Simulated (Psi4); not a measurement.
**PBE/def2-SVP (core potential) run of InI3 (SMILES [I][In]([I])[I])**

What is the energy change on altering one bond length of InI3 at PBE/def2-SVP (core potential)? 

The results are computed with Psi4 1.11.

1 further run of the same task is left out (set aside as unsound or not needed).

**1. The system as given**

InI3 has 4 atoms, charge 0, and is taken as a singlet. SMILES: `[I][In]([I])[I]`. The shape is that of a PBE0-D4/def2-TZVP optimisation.

Bond lengths: I1–In2 2.637 Å, In2–I3 2.637 Å, In2–I4 2.637 Å. Angles: I1–In2–I3 120.0°, I1–In2–I4 120.0°, I3–In2–I4 120.0°.

**2. The energy at PBE/def2-SVP (core potential)**

Contents of job.inp:

```
memory 2200 mb

molecule {
  0 1
  I
  In 1 2.637471
  I 2 2.637464 1 119.99778
  I 2 2.637469 3 120.00534 1 -179.99979
  symmetry c1
  no_reorient
  no_com
}

set {
  puream true
  e_convergence 1e-09
  d_convergence 1e-08
  scf_type pk
  dft_radial_points 99
  dft_spherical_points 590
}

energy_value, wavefunction = energy('pbe/def2-SVP', return_wfn=True)
```

Run with:

```bash
$ psi4 -n 1 job.inp job.out
```

job.out:

```text
[...]
    !!!  WARNING: ECP capability is in beta. Please check occupations closely.  !!!
[...]
  Running in c1 symmetry.
[...]
  Nuclear repulsion =  533.202769381523240
[...]
  Multiplicity = 1
[...]
  Nalpha       = 48
  Nbeta        = 48
[...]
    Number of basis functions: 104
[...]
   @RKS iter   1: -1082.89704223673743   -8.10869e+00   8.21425e-03 ADIIS/DIIS
[...]
   @RKS iter  11: -1083.36033543669760   -2.88765e-11   2.40589e-09 DIIS
[...]
    Orbital Energies [Eh]
    ---------------------
    Doubly Occupied:
       1A     -6.619467     2A     -6.619467     3A     -6.619462
       4A     -4.687501     5A     -4.687501     6A     -4.687494
       7A     -4.677001     8A     -4.676999     9A     -4.676997
      10A     -4.675616    11A     -4.675615    12A     -4.675611
      13A     -4.540880    14A     -2.984643    15A     -2.980108
      16A     -2.980107    17A     -1.824880    18A     -1.824866
      19A     -1.824864    20A     -1.821878    21A     -1.821878
      22A     -1.821869    23A     -1.820783    24A     -1.820779
      25A     -1.820765    26A     -1.812133    27A     -1.812129
      28A     -1.812129    29A     -1.812102    30A     -1.812101
      31A     -1.812097    32A     -0.752222    33A     -0.751860
      34A     -0.751859    35A     -0.745907    36A     -0.745907
[...]
  @RKS Final Energy: -1083.36033543669760
   => Energetics <=
    Nuclear Repulsion Energy =            533.2027693815232396
    One-Electron Energy =               -2953.1223129776153655
    Two-Electron Energy =                1420.0002358420088058
    DFT Exchange-Correlation Energy =     -83.4410276826145463
    Empirical Dispersion Energy =           0.0000000000000000
    VV10 Nonlocal Energy =                  0.0000000000000000
    Total Energy =                      -1083.3603354366975964
[...]
 Multipole Moments:
 ------------------------------------------------------------------------------------
     Multipole            Electronic (a.u.)      Nuclear  (a.u.)        Total (a.u.)
 ------------------------------------------------------------------------------------
 L = 1.  Multiply by 2.5417464519 to convert [e a0] to [Debye]
 Dipole X            :         -0.0000098            0.0000066           -0.0000032
 Dipole Y            :         -0.0000377            0.0000198           -0.0000179
 Dipole Z            :          0.0002620           -0.0001721            0.0000899
 Magnitude           :                                                    0.0000918
[...]
```

It took 20 s on 1 thread of Intel Xeon Platinum 8259CL at 2.50GHz (Skylake/Cascade Lake), shared host; peak memory 0.87 GiB.

**3. The distorted shape: energy and forces at PBE/def2-SVP (core potential)**

Contents of i3in.xyz:

```xyz
4
I3In
I     -0.433910     0.717376     2.730016
In    -0.186830     0.321896     0.134096
I      1.245560    -2.145960    -0.894320
I     -1.185340     2.072416    -1.567344
```

Contents of calc.py:

```python
import psi4

psi4.set_memory('2200 MB')
psi4.set_num_threads(1)
psi4.core.set_output_file('run.log', False)

with open('i3in.xyz') as f:
    atoms = ''.join(f.readlines()[2:])
molecule = psi4.geometry('0 1\n' + atoms + 'symmetry c1')

psi4.set_options({
    'puream': True,
    'e_convergence': 1e-09,
    'd_convergence': 1e-08,
    'scf_type': 'pk',
    'dft_radial_points': 99,
    'dft_spherical_points': 590,
})

e_tot, wfn = psi4.gradient("pbe/def2-SVP", return_wfn=True)
print('gradient / Eh bohr^-1')
print(e_tot.np.round(6))
print(f'energy = {wfn.energy():.10f} Eh')
```

Run with:

```bash
$ python calc.py
```

run.log, cut to the lines that bear on the results:

```text
[...]
    !!!  WARNING: ECP capability is in beta. Please check occupations closely.  !!!
[...]
  Running in c1 symmetry.
[...]
  Nuclear repulsion =  509.251284337309926
[...]
  Multiplicity = 1
[...]
  Nalpha       = 48
  Nbeta        = 48
[...]
    Number of basis functions: 104
[...]
   @RKS iter   1: -1082.85613662052651   -8.19551e+00   8.35748e-03 DIIS/ADIIS
[...]
   @RKS iter  13: -1083.34832095088791   -4.02451e-11   9.89840e-09 DIIS
[...]
  @RKS Final Energy: -1083.34832095088791
   => Energetics <=
    Nuclear Repulsion Energy =            509.2512843373099258
    One-Electron Energy =               -2905.1582567621990165
    Two-Electron Energy =                1395.9469023664555607
    DFT Exchange-Correlation Energy =     -83.3882508924541952
    Empirical Dispersion Energy =           0.0000000000000000
    VV10 Nonlocal Energy =                  0.0000000000000000
    Total Energy =                      -1083.3483209508879099
[...]
 Multipole Moments:
 ------------------------------------------------------------------------------------
     Multipole            Electronic (a.u.)      Nuclear  (a.u.)        Total (a.u.)
 ------------------------------------------------------------------------------------
 L = 1.  Multiply by 2.5417464519 to convert [e a0] to [Debye]
 Dipole X            :         -0.4684757            0.1478642           -0.3206115
 Dipole Y            :          0.8071533           -0.2547697            0.5523836
 Dipole Z            :          0.3361468           -0.1060189            0.2301278
 Magnitude           :                                                    0.6788801
[...]
  -Total Gradient:
     Atom            X                  Y                   Z
    ------   -----------------  -----------------  -----------------
       1        0.000284000523    -0.000377078292    -0.009191578244
       2       -0.017921052396     0.030876096832     0.012869796092
       3        0.014561833538    -0.025088540017    -0.010453980645
       4        0.003074636084    -0.005409487391     0.006776373821
[...]
```

Standard output:

```text
gradient / Eh bohr^-1
[[ 0.000284 -0.000377 -0.009192]
 [-0.017921  0.030876  0.01287 ]
 [ 0.014562 -0.025089 -0.010454]
 [ 0.003075 -0.005409  0.006776]]
energy = -1083.3483209509 Eh
```

It took 48 s on 1 thread of Intel Xeon Platinum 8259CL at 2.50GHz (Skylake/Cascade Lake), shared host; peak memory 0.85 GiB.

**4. Results**

Level: PBE/def2-SVP (core potential).

| quantity | value |
| --- | --- |
| first shape: total energy | -1083.36034 Eh |
| first shape: dipole moment | 0.00 D |
| first shape: HOMO energy | -6.62 eV |
| first shape: LUMO energy | -3.72 eV |
| first shape: HOMO–LUMO gap | 2.90 eV |
| distorted shape: total energy | -1083.34832 Eh |
| distorted shape: dipole moment | 1.73 D |
| distorted shape: HOMO energy | -6.29 eV |
| distorted shape: LUMO energy | -4.44 eV |
| distorted shape: HOMO–LUMO gap | 1.85 eV |
| distorted shape: largest force on an atom | 1.951 eV/Å |
| energy change with the In2–I3 bond stretched from 2.637 to 3.033 Å | 0.327 eV |

With the In2–I3 bond stretched from 2.637 to 3.033 Å the energy rises by 0.33 eV (7.5 kcal/mol). The first shape isn't relaxed at this level, so the change isn't measured from a minimum.
